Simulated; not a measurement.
# C7H8N2: geometry and frequencies at several levels, part 2 of 3

Aim: geometry and frequencies at several levels, for C7H8N2, with the cost of each level.

Gaussian bases.

## Step 3: Relaxation, PBE0-D4/def2-TZVP

The input, input.yaml:

```yaml
crystal:
  periodic: [false, false, false]
  atoms:
    - { symbol: C, position_ang: [3.67618838, -0.08204889, -0.46394035] }
    - { symbol: "N", position_ang: [2.29454829, 0.33939843, -0.3475094] }
    - { symbol: C, position_ang: [1.40458765, -0.54795725, -0.09984068] }
    - { symbol: C, position_ang: [-0.02811504, -0.20486019, 0.03395602] }
    - { symbol: C, position_ang: [-0.4754318, 1.12774278, -0.10541645] }
    - { symbol: C, position_ang: [-1.84084816, 1.39047828, 0.03202765] }
    - { symbol: C, position_ang: [-2.71116804, 0.32102426, 0.30284347] }
    - { symbol: C, position_ang: [-2.16587439, -0.96861364, 0.42441315] }
    - { symbol: "N", position_ang: [-0.85931449, -1.23617137, 0.29458252] }
    - { symbol: H, position_ang: [4.04410681, -0.56339445, 0.47083228] }
    - { symbol: H, position_ang: [4.32976262, 0.7871299, -0.67624309] }
    - { symbol: H, position_ang: [3.81709474, -0.82137556, -1.28513239] }
    - { symbol: H, position_ang: [1.61869303, -1.63806409, 0.03345398] }
    - { symbol: H, position_ang: [0.26616012, 1.91189067, -0.31735627] }
    - { symbol: H, position_ang: [-2.22740709, 2.41662826, -0.07020511] }
    - { symbol: H, position_ang: [-3.7939033, 0.48106923, 0.41887954] }
    - { symbol: H, position_ang: [-2.82394931, -1.83140636, 0.63523512] }
basis:
  gaussian: { orbitals: def2-TZVP }
hamiltonian:
  xc: pbe0
  dispersion: d4
relax:
  f_tol: 0.004
  max_steps: 150
```

The run is started by

```bash
dft run input.yaml --threads 4 --pin off --max-ram 10240MiB --backend cpu --events-out ev --progress --plain --runs-dir out
```

Output:

```text
Warning: RAYON_NUM_THREADS=4 ignored (pool sized by the plan → 4); use --threads N
The last accepted step is kept in <dir> (removed where the run ends without a failure and the disk answers)
Engine: dft, x86_64-unknown-linux-gnu
Functional definition: PBE0
  parameter a = 0.25
  parameter kappa = 0.804
  parameter beta = 0.06672455060314922
  exchange = (1 - a)*pbe_x(kappa = kappa, mu = beta*pi^2/3) + a*exact_x
  correlation = pbe_c(beta = beta)
1922 factors; their error is unknown
mean field evaluation 1: about -10349.3598 eV, gradient 6.7e1 eV
mean field evaluation 2: about -10346.7422 eV, gradient 7.5e1 eV
mean field evaluation 4: about -10359.8374 eV, gradient 6.3e0 eV
mean field evaluation 8: about -10359.9204 eV, gradient 2.5e-1 eV
mean field evaluation 16: about -10359.9149 eV, gradient 1.1e-2 eV
mean field -10359.91490596 eV, -380.7198505913 hartree, gradient 1.4e-5 eV, S^2 0.000000; 0 other end points of the search recorded, 0 dependent functions left out
the calculation of the forces begins
reference -10359.91494419 eV, -380.7198519963 hartree; 32, 32 occupied and 295, 295 virtual orbitals, 1922 factors
relax step   1: F+E_penalty+E_count = -10360.29195206 eV  Δ(F+E_penalty+E_count) = +0.000e0 eV  max|allowed force component| = 8.303e-1 eV/Å  Δτ_max = 0.0000 Å  (35 SCF iters, accepted)
these checks for a lower state are left out or cut short: starts, cluster_reference, orbital_swaps, neighbouring_geometries, increment
1922 factors; their error is unknown
mean field -10360.01390214 eV, -380.7234886341 hartree, gradient 2.1e-5 eV, S^2 0.000000; 0 other end points of the search recorded, 0 dependent functions left out
the calculation of the forces begins
reference -10360.01394002 eV, -380.7234900259 hartree; 32, 32 occupied and 295, 295 virtual orbitals, 1922 factors
relax step   2: F+E_penalty+E_count = -10360.39392344 eV  Δ(F+E_penalty+E_count) = -1.020e-1 eV  max|allowed force component| = 2.579e-1 eV/Å  Δτ_max = 0.0424 Å  (33 SCF iters, accepted)
these checks for a lower state are left out or cut short: starts, cluster_reference, orbital_swaps, neighbouring_geometries, increment
1922 factors; their error is unknown
mean field evaluation 32: about -10360.0199 eV, gradient 7.2e-1 eV
mean field -10360.02060941 eV, -380.7237351218 hartree, gradient 2.0e-5 eV, S^2 0.000000; 0 other end points of the search recorded, 0 dependent functions left out
the calculation of the forces begins
reference -10360.02064716 eV, -380.7237365089 hartree; 32, 32 occupied and 295, 295 virtual orbitals, 1922 factors
relax step   3: F+E_penalty+E_count = -10360.40139376 eV  Δ(F+E_penalty+E_count) = -7.470e-3 eV  max|allowed force component| = 4.804e-2 eV/Å  Δτ_max = 0.0136 Å  (34 SCF iters, accepted)
these checks for a lower state are left out or cut short: starts, cluster_reference, orbital_swaps, neighbouring_geometries, increment
1922 factors; their error is unknown
mean field -10360.02071088 eV, -380.7237388506 hartree, gradient 2.0e-5 eV, S^2 0.000000; 0 other end points of the search recorded, 0 dependent functions left out
the calculation of the forces begins
reference -10360.02074862 eV, -380.7237402376 hartree; 32, 32 occupied and 295, 295 virtual orbitals, 1922 factors
relax step   4: F+E_penalty+E_count = -10360.40146533 eV  Δ(F+E_penalty+E_count) = -7.157e-5 eV  max|allowed force component| = 5.823e-2 eV/Å  Δτ_max = 0.0074 Å  (34 SCF iters, accepted)
these checks for a lower state are left out or cut short: starts, cluster_reference, orbital_swaps, neighbouring_geometries, increment
1922 factors; their error is unknown
mean field -10360.02093512 eV, -380.7237470913 hartree, gradient 2.0e-5 eV, S^2 0.000000; 0 other end points of the search recorded, 0 dependent functions left out
the calculation of the forces begins
reference -10360.02097286 eV, -380.7237484784 hartree; 32, 32 occupied and 295, 295 virtual orbitals, 1922 factors
relax step   5: F+E_penalty+E_count = -10360.40165546 eV  Δ(F+E_penalty+E_count) = -1.901e-4 eV  max|allowed force component| = 1.046e-2 eV/Å  Δτ_max = 0.0040 Å  (34 SCF iters, accepted)
these checks for a lower state are left out or cut short: starts, cluster_reference, orbital_swaps, neighbouring_geometries, increment
1922 factors; their error is unknown
mean field -10360.02096672 eV, -380.7237482526 hartree, gradient 2.0e-5 eV, S^2 0.000000; 0 other end points of the search recorded, 0 dependent functions left out
the calculation of the forces begins
reference -10360.02100447 eV, -380.7237496396 hartree; 32, 32 occupied and 295, 295 virtual orbitals, 1922 factors
relax step   6: F+E_penalty+E_count = -10360.40167923 eV  Δ(F+E_penalty+E_count) = -2.377e-5 eV  max|allowed force component| = 1.115e-2 eV/Å  Δτ_max = 0.0056 Å  (35 SCF iters, accepted)
these checks for a lower state are left out or cut short: starts, cluster_reference, orbital_swaps, neighbouring_geometries, increment
1922 factors; their error is unknown
mean field evaluation 64: about -10360.0191 eV, gradient 2.4e-5 eV
mean field -10360.01911677 eV, -380.7236802681 hartree, gradient 2.4e-5 eV, S^2 0.000000; 0 other end points of the search recorded, 0 dependent functions left out
the calculation of the forces begins
reference -10360.01915468 eV, -380.7236816613 hartree; 32, 32 occupied and 295, 295 virtual orbitals, 1922 factors
relax step   7: F+E_penalty+E_count = -10360.39951538 eV  Δ(F+E_penalty+E_count) = +2.164e-3 eV  max|allowed force component| = 3.292e-1 eV/Å  Δτ_max = 0.1936 Å  (34 SCF iters, rejected (line search))
these checks for a lower state are left out or cut short: starts, cluster_reference, orbital_swaps, neighbouring_geometries, increment
1922 factors; their error is unknown
mean field -10359.99699024 eV, -380.7228671330 hartree, gradient 2.5e-5 eV, S^2 0.000000; 0 other end points of the search recorded, 0 dependent functions left out
the calculation of the forces begins
reference -10359.99702792 eV, -380.7228685180 hartree; 32, 32 occupied and 295, 295 virtual orbitals, 1922 factors
relax step   8: F+E_penalty+E_count = -10360.37773674 eV  Δ(F+E_penalty+E_count) = +2.394e-2 eV  max|allowed force component| = 7.332e-1 eV/Å  Δτ_max = 0.0256 Å  (34 SCF iters, rejected (line search))
these checks for a lower state are left out or cut short: starts, cluster_reference, orbital_swaps, neighbouring_geometries, increment
1922 factors; their error is unknown
mean field -10360.02107040 eV, -380.7237520626 hartree, gradient 2.0e-5 eV, S^2 0.000000; 0 other end points of the search recorded, 0 dependent functions left out
the calculation of the forces begins
reference -10360.02110814 eV, -380.7237534495 hartree; 32, 32 occupied and 295, 295 virtual orbitals, 1922 factors
relax step   9: F+E_penalty+E_count = -10360.40176318 eV  Δ(F+E_penalty+E_count) = -8.395e-5 eV  max|allowed force component| = 1.377e-2 eV/Å  Δτ_max = 0.0128 Å  (35 SCF iters, accepted)
these checks for a lower state are left out or cut short: starts, cluster_reference, orbital_swaps, neighbouring_geometries, increment
1922 factors; their error is unknown
mean field -10360.02141456 eV, -380.7237647102 hartree, gradient 2.1e-5 eV, S^2 0.000000; 0 other end points of the search recorded, 0 dependent functions left out
the calculation of the forces begins
reference -10360.02145230 eV, -380.7237660972 hartree; 32, 32 occupied and 295, 295 virtual orbitals, 1922 factors
relax step  10: F+E_penalty+E_count = -10360.40205210 eV  Δ(F+E_penalty+E_count) = -2.889e-4 eV  max|allowed force component| = 5.545e-2 eV/Å  Δτ_max = 0.0360 Å  (33 SCF iters, accepted)
these checks for a lower state are left out or cut short: starts, cluster_reference, orbital_swaps, neighbouring_geometries, increment
1922 factors; their error is unknown
mean field -10360.02254414 eV, -380.7238062215 hartree, gradient 2.1e-5 eV, S^2 0.000000; 0 other end points of the search recorded, 0 dependent functions left out
the calculation of the forces begins
reference -10360.02258192 eV, -380.7238076100 hartree; 32, 32 occupied and 295, 295 virtual orbitals, 1922 factors
relax step  11: F+E_penalty+E_count = -10360.40311536 eV  Δ(F+E_penalty+E_count) = -1.063e-3 eV  max|allowed force component| = 7.823e-2 eV/Å  Δτ_max = 0.0534 Å  (33 SCF iters, accepted)
these checks for a lower state are left out or cut short: starts, cluster_reference, orbital_swaps, neighbouring_geometries, increment
1922 factors; their error is unknown
mean field evaluation 96: about -10360.0252 eV, gradient 6.6e-4 eV
mean field -10360.02522665 eV, -380.7239048019 hartree, gradient 1.4e-5 eV, S^2 0.000000; 0 other end points of the search recorded, 0 dependent functions left out
the calculation of the forces begins
reference -10360.02526453 eV, -380.7239061941 hartree; 32, 32 occupied and 295, 295 virtual orbitals, 1922 factors
relax step  12: F+E_penalty+E_count = -10360.40562892 eV  Δ(F+E_penalty+E_count) = -2.514e-3 eV  max|allowed force component| = 2.050e-1 eV/Å  Δτ_max = 0.1196 Å  (34 SCF iters, accepted)
these checks for a lower state are left out or cut short: starts, cluster_reference, orbital_swaps, neighbouring_geometries, increment
1922 factors; their error is unknown
mean field -10360.02950338 eV, -380.7240619688 hartree, gradient 2.3e-5 eV, S^2 0.000000; 0 other end points of the search recorded, 0 dependent functions left out
the calculation of the forces begins
reference -10360.02954129 eV, -380.7240633621 hartree; 32, 32 occupied and 295, 295 virtual orbitals, 1922 factors
relax step  13: F+E_penalty+E_count = -10360.40988767 eV  Δ(F+E_penalty+E_count) = -4.259e-3 eV  max|allowed force component| = 3.212e-1 eV/Å  Δτ_max = 0.0820 Å  (33 SCF iters, accepted)
these checks for a lower state are left out or cut short: starts, cluster_reference, orbital_swaps, neighbouring_geometries, increment
1922 factors; their error is unknown
mean field -10360.04269215 eV, -380.7245466473 hartree, gradient 1.2e-5 eV, S^2 0.000000; 0 other end points of the search recorded, 0 dependent functions left out
the calculation of the forces begins
reference -10360.04272999 eV, -380.7245480378 hartree; 32, 32 occupied and 295, 295 virtual orbitals, 1922 factors
relax step  14: F+E_penalty+E_count = -10360.42313943 eV  Δ(F+E_penalty+E_count) = -1.325e-2 eV  max|allowed force component| = 3.301e-1 eV/Å  Δτ_max = 0.0924 Å  (34 SCF iters, accepted)
these checks for a lower state are left out or cut short: starts, cluster_reference, orbital_swaps, neighbouring_geometries, increment
1922 factors; their error is unknown
mean field -10360.04487577 eV, -380.7246268941 hartree, gradient 8.8e-6 eV, S^2 0.000000; 0 other end points of the search recorded, 0 dependent functions left out
the calculation of the forces begins
reference -10360.04491367 eV, -380.7246282867 hartree; 32, 32 occupied and 295, 295 virtual orbitals, 1922 factors
relax step  15: F+E_penalty+E_count = -10360.42548032 eV  Δ(F+E_penalty+E_count) = -2.341e-3 eV  max|allowed force component| = 7.613e-1 eV/Å  Δτ_max = 0.1990 Å  (35 SCF iters, accepted)
these checks for a lower state are left out or cut short: starts, cluster_reference, orbital_swaps, neighbouring_geometries, increment
1922 factors; their error is unknown
mean field -10360.07846406 eV, -380.7258612407 hartree, gradient 1.2e-5 eV, S^2 0.000000; 0 other end points of the search recorded, 0 dependent functions left out
the calculation of the forces begins
reference -10360.07850196 eV, -380.7258626338 hartree; 32, 32 occupied and 295, 295 virtual orbitals, 1922 factors
relax step  16: F+E_penalty+E_count = -10360.46073391 eV  Δ(F+E_penalty+E_count) = -3.525e-2 eV  max|allowed force component| = 8.888e-1 eV/Å  Δτ_max = 0.2000 Å  (33 SCF iters, accepted)
these checks for a lower state are left out or cut short: starts, cluster_reference, orbital_swaps, neighbouring_geometries, increment
1922 factors; their error is unknown
mean field evaluation 128: about -10360.0153 eV, gradient 5.5e0 eV
mean field -10360.10729097 eV, -380.7269206101 hartree, gradient 1.4e-5 eV, S^2 0.000000; 0 other end points of the search recorded, 0 dependent functions left out
the calculation of the forces begins
reference -10360.10732895 eV, -380.7269220058 hartree; 32, 32 occupied and 295, 295 virtual orbitals, 1922 factors
relax step  17: F+E_penalty+E_count = -10360.48794998 eV  Δ(F+E_penalty+E_count) = -2.722e-2 eV  max|allowed force component| = 1.224e-1 eV/Å  Δτ_max = 0.1095 Å  (34 SCF iters, accepted)
these checks for a lower state are left out or cut short: starts, cluster_reference, orbital_swaps, neighbouring_geometries, increment
1922 factors; their error is unknown
mean field -10360.10811821 eV, -380.7269510107 hartree, gradient 2.3e-5 eV, S^2 0.000000; 0 other end points of the search recorded, 0 dependent functions left out
the calculation of the forces begins
reference -10360.10815625 eV, -380.7269524087 hartree; 32, 32 occupied and 295, 295 virtual orbitals, 1922 factors
relax step  18: F+E_penalty+E_count = -10360.48865682 eV  Δ(F+E_penalty+E_count) = -7.068e-4 eV  max|allowed force component| = 1.893e-1 eV/Å  Δτ_max = 0.0721 Å  (34 SCF iters, accepted)
these checks for a lower state are left out or cut short: starts, cluster_reference, orbital_swaps, neighbouring_geometries, increment
1922 factors; their error is unknown
mean field -10360.11220618 eV, -380.7271012408 hartree, gradient 2.1e-5 eV, S^2 0.000000; 0 other end points of the search recorded, 0 dependent functions left out
the calculation of the forces begins
reference -10360.11224421 eV, -380.7271026384 hartree; 32, 32 occupied and 295, 295 virtual orbitals, 1922 factors
relax step  19: F+E_penalty+E_count = -10360.49286807 eV  Δ(F+E_penalty+E_count) = -4.211e-3 eV  max|allowed force component| = 5.222e-2 eV/Å  Δτ_max = 0.0505 Å  (33 SCF iters, accepted)
these checks for a lower state are left out or cut short: starts, cluster_reference, orbital_swaps, neighbouring_geometries, increment
1922 factors; their error is unknown
mean field -10360.11262345 eV, -380.7271165752 hartree, gradient 2.0e-5 eV, S^2 0.000000; 0 other end points of the search recorded, 0 dependent functions left out
the calculation of the forces begins
reference -10360.11266149 eV, -380.7271179732 hartree; 32, 32 occupied and 295, 295 virtual orbitals, 1922 factors
relax step  20: F+E_penalty+E_count = -10360.49328245 eV  Δ(F+E_penalty+E_count) = -4.144e-4 eV  max|allowed force component| = 5.270e-2 eV/Å  Δτ_max = 0.0282 Å  (33 SCF iters, accepted)
these checks for a lower state are left out or cut short: starts, cluster_reference, orbital_swaps, neighbouring_geometries, increment
1922 factors; their error is unknown
mean field evaluation 160: about -10360.1128 eV, gradient 1.0e-2 eV
mean field -10360.11280683 eV, -380.7271233142 hartree, gradient 2.0e-5 eV, S^2 0.000000; 0 other end points of the search recorded, 0 dependent functions left out
the calculation of the forces begins
reference -10360.11284489 eV, -380.7271247130 hartree; 32, 32 occupied and 295, 295 virtual orbitals, 1922 factors
relax step  21: F+E_penalty+E_count = -10360.49346773 eV  Δ(F+E_penalty+E_count) = -1.853e-4 eV  max|allowed force component| = 2.124e-2 eV/Å  Δτ_max = 0.0271 Å  (33 SCF iters, accepted)
these checks for a lower state are left out or cut short: starts, cluster_reference, orbital_swaps, neighbouring_geometries, increment
1922 factors; their error is unknown
mean field -10360.11282745 eV, -380.7271240722 hartree, gradient 2.0e-5 eV, S^2 0.000000; 0 other end points of the search recorded, 0 dependent functions left out
the calculation of the forces begins
reference -10360.11286552 eV, -380.7271254711 hartree; 32, 32 occupied and 295, 295 virtual orbitals, 1922 factors
relax step  22: F+E_penalty+E_count = -10360.49350110 eV  Δ(F+E_penalty+E_count) = -3.337e-5 eV  max|allowed force component| = 8.430e-3 eV/Å  Δτ_max = 0.0080 Å  (34 SCF iters, accepted)
these checks for a lower state are left out or cut short: starts, cluster_reference, orbital_swaps, neighbouring_geometries, increment
1922 factors; their error is unknown
mean field -10360.11279106 eV, -380.7271227348 hartree, gradient 2.0e-5 eV, S^2 0.000000; 0 other end points of the search recorded, 0 dependent functions left out
the calculation of the forces begins
reference -10360.11282913 eV, -380.7271241338 hartree; 32, 32 occupied and 295, 295 virtual orbitals, 1922 factors
relax step  23: F+E_penalty+E_count = -10360.49347925 eV  Δ(F+E_penalty+E_count) = +2.185e-5 eV  max|allowed force component| = 2.345e-2 eV/Å  Δτ_max = 0.0070 Å  (34 SCF iters, rejected (line search))
these checks for a lower state are left out or cut short: starts, cluster_reference, orbital_swaps, neighbouring_geometries, increment
1922 factors; their error is unknown
mean field -10360.11283848 eV, -380.7271244776 hartree, gradient 2.0e-5 eV, S^2 0.000000; 0 other end points of the search recorded, 0 dependent functions left out
the calculation of the forces begins
reference -10360.11287655 eV, -380.7271258765 hartree; 32, 32 occupied and 295, 295 virtual orbitals, 1922 factors
relax step  24: F+E_penalty+E_count = -10360.49351317 eV  Δ(F+E_penalty+E_count) = -1.207e-5 eV  max|allowed force component| = 1.145e-3 eV/Å  Δτ_max = 0.0016 Å  (34 SCF iters, accepted)
1922 factors; their error is unknown
mean field evaluation 192: about -10346.8057 eV, gradient 7.5e1 eV
mean field -10360.11283848 eV, -380.7271244776 hartree, gradient 2.0e-5 eV, S^2 0.000000; 1 other end points of the search recorded, 0 dependent functions left out
the calculation of the forces begins
reference -10360.11287655 eV, -380.7271258765 hartree; 32, 32 occupied and 295, 295 virtual orbitals, 1922 factors
Total energy: -10360.49355124 eV, -380.7411154132 hartree
Atom 0 at     3.639193    -0.118231    -0.490008 Å, force    -0.000237     0.000880    -0.000034 eV/Å
Atom 1 at     2.272488     0.314035    -0.413450 Å, force     0.000656     0.000566    -0.000393 eV/Å
Atom 2 at     1.404018    -0.523449    -0.043273 Å, force    -0.001145    -0.000918     0.000518 eV/Å
Atom 3 at    -0.022186    -0.181228     0.067786 Å, force     0.000411    -0.000204     0.000288 eV/Å
Atom 4 at    -0.491710     1.095663    -0.231441 Å, force     0.000050     0.000134    -0.000108 eV/Å
Atom 5 at    -1.843486     1.346131    -0.105124 Å, force    -0.000187    -0.000088     0.000150 eV/Å
Atom 6 at    -2.677730     0.319400     0.313454 Å, force    -0.000280     0.000180    -0.000128 eV/Å
Atom 7 at    -2.113978    -0.917211     0.587270 Å, force     0.000128     0.000068     0.000284 eV/Å
Atom 8 at    -0.817411    -1.172704     0.470608 Å, force    -0.000573    -0.000061    -0.000537 eV/Å
Atom 9 at     3.786605    -1.169915    -0.206965 Å, force     0.000117    -0.000515     0.000182 eV/Å
Atom 10 at     4.253132     0.514215     0.157850 Å, force     0.000159    -0.000484     0.000036 eV/Å
Atom 11 at     4.006793     0.030838    -1.509457 Å, force     0.000324    -0.000029    -0.000048 eV/Å
Atom 12 at     1.643701    -1.562597     0.221859 Å, force     0.000147     0.000776    -0.000245 eV/Å
Atom 13 at     0.212890     1.851984    -0.553014 Å, force    -0.000123    -0.000221    -0.000123 eV/Å
Atom 14 at    -2.245511     2.327787    -0.329161 Å, force     0.000077    -0.000113     0.000115 eV/Å
Atom 15 at    -3.744406     0.470663     0.426505 Å, force     0.000098    -0.000087    -0.000110 eV/Å
Atom 16 at    -2.737272    -1.743912     0.917140 Å, force     0.000377     0.000115     0.000152 eV/Å
Dipole moment:    -0.138747     0.156637    -0.024735 e Å
```

Wall time 11 min (4 threads of AMD EPYC (Zen 3), shared host); peak memory 1.4 GiB.

The steps of the relaxation:

```csv
step,energy from step 1 (eV),largest force component (eV/Å)
1,0.0000,0.8303
2,-0.1020,0.2579
3,-0.1094,0.0480
4,-0.1095,0.0582
5,-0.1097,0.0105
6,-0.1097,0.0111
7,-0.1076,0.3292
8,-0.0858,0.7332
9,-0.1098,0.0138
10,-0.1101,0.0555
11,-0.1112,0.0782
12,-0.1137,0.2050
13,-0.1179,0.3212
14,-0.1312,0.3301
15,-0.1335,0.7613
16,-0.1688,0.8888
17,-0.1960,0.1224
18,-0.1967,0.1893
19,-0.2009,0.0522
20,-0.2013,0.0527
21,-0.2015,0.0212
22,-0.2015,0.0084
23,-0.2015,0.0234
24,-0.2016,0.0011
```

Step 1 is the start. Steps 7, 8, 23 were tried and not accepted.

Before: Bond lengths (14 of 17 bonds, heavy atoms first): C1–N2 1.449 Å, N2–C3 1.281 Å, C3–C4 1.479 Å, C4–C5 1.413 Å, C5–C6 1.397 Å, C6–C7 1.405 Å, C7–C8 1.405 Å, C4–N9 1.350 Å, C8–N9 1.340 Å, C1–H10 1.114 Å, C1–H11 1.108 Å, C1–H12 1.114 Å, C3–H13 1.119 Å, C5–H14 1.100 Å. Angles (14 of 26 angles, heavy atoms first): C1–N2–C3 118.5°, N2–C3–C4 122.0°, C3–C4–C5 121.1°, C3–C4–N9 115.9°, C5–C4–N9 123.0°, C4–C5–C6 118.5°, C5–C6–C7 118.8°, C6–C7–C8 118.3°, C7–C8–N9 123.6°, C4–N9–C8 117.8°, N2–C1–H10 111.9°, N2–C1–H11 110.5°, N2–C1–H12 111.9°, N2–C3–H13 124.4°.

After: Bond lengths (14 of 17 bonds, heavy atoms first): C1–N2 1.435 Å, N2–C3 1.262 Å, C3–C4 1.471 Å, C4–C5 1.393 Å, C5–C6 1.381 Å, C6–C7 1.388 Å, C7–C8 1.386 Å, C4–N9 1.333 Å, C8–N9 1.327 Å, C1–H10 1.099 Å, C1–H11 1.094 Å, C1–H12 1.094 Å, C3–H13 1.099 Å, C5–H14 1.083 Å. Angles (14 of 26 angles, heavy atoms first): C1–N2–C3 118.1°, N2–C3–C4 122.3°, C3–C4–C5 121.6°, C3–C4–N9 115.3°, C5–C4–N9 123.1°, C4–C5–C6 118.5°, C5–C6–C7 118.8°, C6–C7–C8 118.4°, C7–C8–N9 123.5°, C4–N9–C8 117.8°, N2–C1–H10 113.7°, N2–C1–H11 109.2°, N2–C1–H12 109.2°, N2–C3–H13 123.2°.

[end of part 2 of 3]
